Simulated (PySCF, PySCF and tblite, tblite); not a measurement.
# C₆H₁₀FO+: a path driven as rotation about a bond, and NMR exchange, part 2 of 2

PySCF and tblite. Atoms count from 0. The steps go on from the part before.

## (8) Shieldings, end: CAM-B3LYP/pcSseg-1 in chloroform

The job: settings as JSON, then the geometry in Å.

```
{"job": {"kind": "nmr", "xc": "CAM-B3LYP", "basis": "pcSseg-1", "solvent": "chloroform", "pop": false}, "charge": 1, "multiplicity": 1}
C     -2.340195    -1.433919     0.355728
C     -1.004874    -1.350128     0.452622
C     -0.217585    -0.379479    -0.267823
C      1.251997    -0.362067    -0.046662
C      1.565151     0.437547     1.240449
F      1.118416     1.717142     1.083359
O     -0.834003     0.438445    -1.018309
C     -0.220494     1.476933    -1.774452
H     -2.893055    -2.171591     0.913922
H     -2.909248    -0.773962    -0.280604
H     -0.456135    -2.027964     1.090884
H      1.626012    -1.375633     0.100231
H      1.780973     0.106038    -0.878757
H      1.060543     0.021567     2.116969
H      2.645329     0.482548     1.401728
H      0.477141     1.068701    -2.509090
H      0.296880     2.183578    -1.122839
H     -1.034178     1.985057    -2.290135
```

Output:

```text
coarse grid: 14888 points
cycle   1  E = -409.0779921169  dE =  1.442e+00  |g| = 7.182e-01  |ddm| = 3.593e+00
cycle   2  E = -409.0424614264  dE =  3.553e-02  |g| = 9.147e-01  |ddm| = 9.803e-01
cycle   3  E = -409.1776049313  dE = -1.351e-01  |g| = 9.199e-02  |ddm| = 5.244e-01
cycle   4  E = -409.1788288440  dE = -1.224e-03  |g| = 5.002e-02  |ddm| = 8.354e-02
cycle   5  E = -409.1792660221  dE = -4.372e-04  |g| = 1.123e-02  |ddm| = 3.795e-02
cycle   6  E = -409.1792863784  dE = -2.036e-05  |g| = 3.545e-03  |ddm| = 9.584e-03
cycle   7  E = -409.1792889412  dE = -2.563e-06  |g| = 6.826e-04  |ddm| = 2.712e-03
final grid: 143784 points
cycle   8  E = -409.2598047385  dE = -3.934e-05  |g| = 5.695e-03  |ddm| = 1.857e-02
cycle   9  E = -409.2598044075  dE =  3.311e-07  |g| = 6.339e-03  |ddm| = 6.824e-03
cycle  10  E = -409.2598112880  dE = -6.881e-06  |g| = 9.125e-04  |ddm| = 3.580e-03
cycle  11  E = -409.2598114274  dE = -1.394e-07  |g| = 2.001e-04  |ddm| = 6.365e-04
cycle  12  E = -409.2598114336  dE = -6.218e-09  |g| = 1.101e-04  |ddm| = 1.806e-04
cycle  13  E = -409.2598114357  dE = -2.043e-09  |g| = 1.335e-05  |ddm| = 6.739e-05
cycle  14  E = -409.2598114357  dE = -4.104e-11  |g| = 4.988e-06  |ddm| = 1.633e-05
converged SCF energy = -409.2598114357

GIAO shielding tensors (ppm)
atom      isotropic    diamagn.    paramagn.     s11        s22        s33       span
  0 C        7.503     252.503    -245.000   -124.952    -30.348    177.809    302.762
  1 C       44.849     258.027    -213.178    -70.275     59.895    144.926    215.201
  2 C      -50.291     258.905    -309.196   -177.225    -75.880    102.232    279.457
  3 C      139.829     255.176    -115.348    114.042    148.686    156.758     42.716
  4 C       95.793     240.838    -145.045     59.829     75.211    152.338     92.509
  5 F      414.016     477.939     -63.923    369.222    391.076    481.749    112.528
  6 O       26.724     400.584    -373.860   -260.775     -1.325    342.273    603.049
  7 C      119.281     246.672    -127.391     85.411     95.416    177.015     91.604
  8 H       23.623      26.727      -3.104     20.203     23.729     26.936      6.733
  9 H       23.309      30.505      -7.196     18.710     22.810     28.407      9.696
 10 H       24.322      31.616      -7.294     21.398     22.784     28.785      7.387
 11 H       28.465      30.800      -2.336     24.520     26.960     33.914      9.394
 12 H       27.661      31.843      -4.182     24.360     27.888     30.735      6.375
 13 H       26.386      29.114      -2.728     22.388     26.459     30.312      7.923
 14 H       26.029      26.934      -0.905     22.069     25.644     30.374      8.305
 15 H       26.761      29.014      -2.253     23.547     25.137     31.597      8.050
 16 H       26.648      30.196      -3.548     22.073     27.480     30.392      8.319
 17 H       26.338      27.799      -1.461     22.833     25.210     30.972      8.139
```

Wall time 62 s (1 thread of Arm Neoverse N1, shared host); peak memory 1 GiB.

Key values: HOMO -11.33 eV, LUMO -3.34 eV.

## (9) The path in numbers

The job: settings as JSON, then the geometry in Å.

```
{"job": {"smiles": "C=C[C+](CCF)OC", "charge": 1, "mult": 1, "motion": "rotation", "what": "allyl or dienyl ion", "atoms": [1, 2], "drives": [{"terms": [["t", [0, 1, 2, 3], 0.25], ["t", [0, 1, 2, 6], 0.25], ["t", [10, 1, 2, 3], 0.25], ["t", [10, 1, 2, 6], 0.25]], "by": 180, "n": 12}], "study": "path", "level": {"kind": "nmr", "xc": "CAM-B3LYP", "basis": "pcSseg-1", "solvent": "chloroform"}, "fields": [60, 90, 600], "first": 5, "seed": 203, "kind": "path"}, "charge": 1, "multiplicity": 1}
C     -1.410863    -1.927930     1.047401
C     -1.448995    -1.107840    -0.010176
C     -0.351336    -0.308148    -0.496781
C      0.955698    -0.245749     0.207749
C      0.883517     0.786537     1.357709
F      0.573681     2.008333     0.836781
O     -0.622381     0.368535    -1.536984
C      0.262851     1.261242    -2.200414
H     -2.293786    -2.470929     1.343847
H     -0.529658    -2.096492     1.645445
H     -2.363153    -0.998912    -0.580351
H      1.208810    -1.210803     0.643768
H      1.752206     0.059766    -0.473962
H      0.105283     0.536344     2.084208
H      1.857571     0.874916     1.846291
H      1.163034     0.745362    -2.542409
H      0.538515     2.093301    -1.549286
H     -0.289752     1.638786    -3.059750
```

Output:

```text
stationary points (kcal/mol above the start)
  n  kind          group   xTB      DFT    lowest mode
  0  minimum      C1       0.00     0.00      66.4
  1  saddle       C1       7.01    10.02    -147.1
  2  minimum      C1      -0.62    -0.24      53.8

GFN2-xTB energies: T/K, barrier G, reaction G (kcal/mol), k forward, k back (1/s)
 150.00     6.43    -0.68   1.33e+03        137
 200.00     6.48    -0.69   3.42e+05   6.03e+04
 250.00     6.55    -0.70   9.76e+06   2.37e+06
 298.15     6.63    -0.72   8.59e+07   2.56e+07
 350.00     6.72    -0.73   4.62e+08   1.61e+08
 400.00     6.83    -0.75   1.55e+09   6.07e+08
 500.00     7.06    -0.78   8.57e+09   3.93e+09

CAM-B3LYP/pcSseg-1 + D3(BJ), IEF-PCM chloroform energies: T/K, barrier G, reaction G (kcal/mol), k forward, k back (1/s)
 150.00     9.44    -0.30      0.056     0.0206
 200.00     9.49    -0.31        179       81.7
 250.00     9.55    -0.33   2.31e+04    1.2e+04
 298.15     9.63    -0.34    5.4e+05   3.05e+05
 350.00     9.73    -0.35   6.15e+06    3.7e+06
 400.00     9.83    -0.37   3.55e+07   2.23e+07
 500.00    10.06    -0.40   4.17e+08    2.8e+08
```

Barriers by level (kcal/mol; entropies in cal/(mol K)). Zero-point and thermal terms come from xTB in every row. ΔG‡ leaves symmetry out; the rate counts one path; effective ΔG‡, where given, is the barrier that would give that rate by Eyring's equation alone:

```csv
level,ΔE‡,with zero-point,ΔH‡,ΔS‡,ΔG‡ (298 K),ΔE of reaction,k at 298 K (1/s),effective ΔG‡
GFN2-xTB,7.01,6.37,6.08,-1.8,6.63,-0.62,8.6e+07,6.63
"CAM-B3LYP/pcSseg-1 + D3(BJ), IEF-PCM chloroform",10.02,9.37,9.08,-1.8,9.63,-0.24,5.4e+05,9.63
```

Sites that the driver pairs across this motion, and where their lines would merge (no couplings; faster rotations or exchange between molecules can average them sooner):

```csv
nucleus,sites: shielding (ppm),proton frequency (MHz),spread (Hz),coalescence (K),lines at 298 K
17O,O6: -1.9; O6 (end): 26.7,600,2330,231,–
13C,C3: 146.2; C3 (end): 139.8,600,962,222,–
13C,C2: -54.6; C2 (end): -50.3,600,656,218,–
13C,C4: 91.6; C4 (end): 95.8,600,627,218,–
19F,F5: 413.2; F5 (end): 414.0,600,462,215,–
13C,C1: 43.1; C1 (end): 44.8,600,269,210,–
1H,H11: 28.03; H11 (end): 28.46,600,259,209,–
1H,H9: 23.58; H9 (end): 23.31,600,164,205,–
```

Rows that set an atom against itself at the end compare its shielding in the two forms.

Lines of quadrupolar nuclei are broad, so their coalescence could hardly be seen.

## (10) Outcome

What follows sums up all 2 parts.

```
                                                 quantity                              value
barrier (CAM-B3LYP/pcSseg-1 + D3(BJ), IEF-PCM chloroform)  ΔE‡ 10.0, ΔG‡(298 K) 9.6 kcal/mol
                                       barrier (GFN2-xTB)                   ΔE‡ 7.0 kcal/mol
                                            rate at 298 K                        5.4e+05 s⁻¹
                                          end of the path       -0.2 kcal/mol from the start
```

DFT puts the top 10.0 kcal/mol above the start (xTB: 7.0); the rate from the DFT barrier is 5.4e+05 s⁻¹ at 298 K. An error of 1.4 kcal/mol changes that rate tenfold.
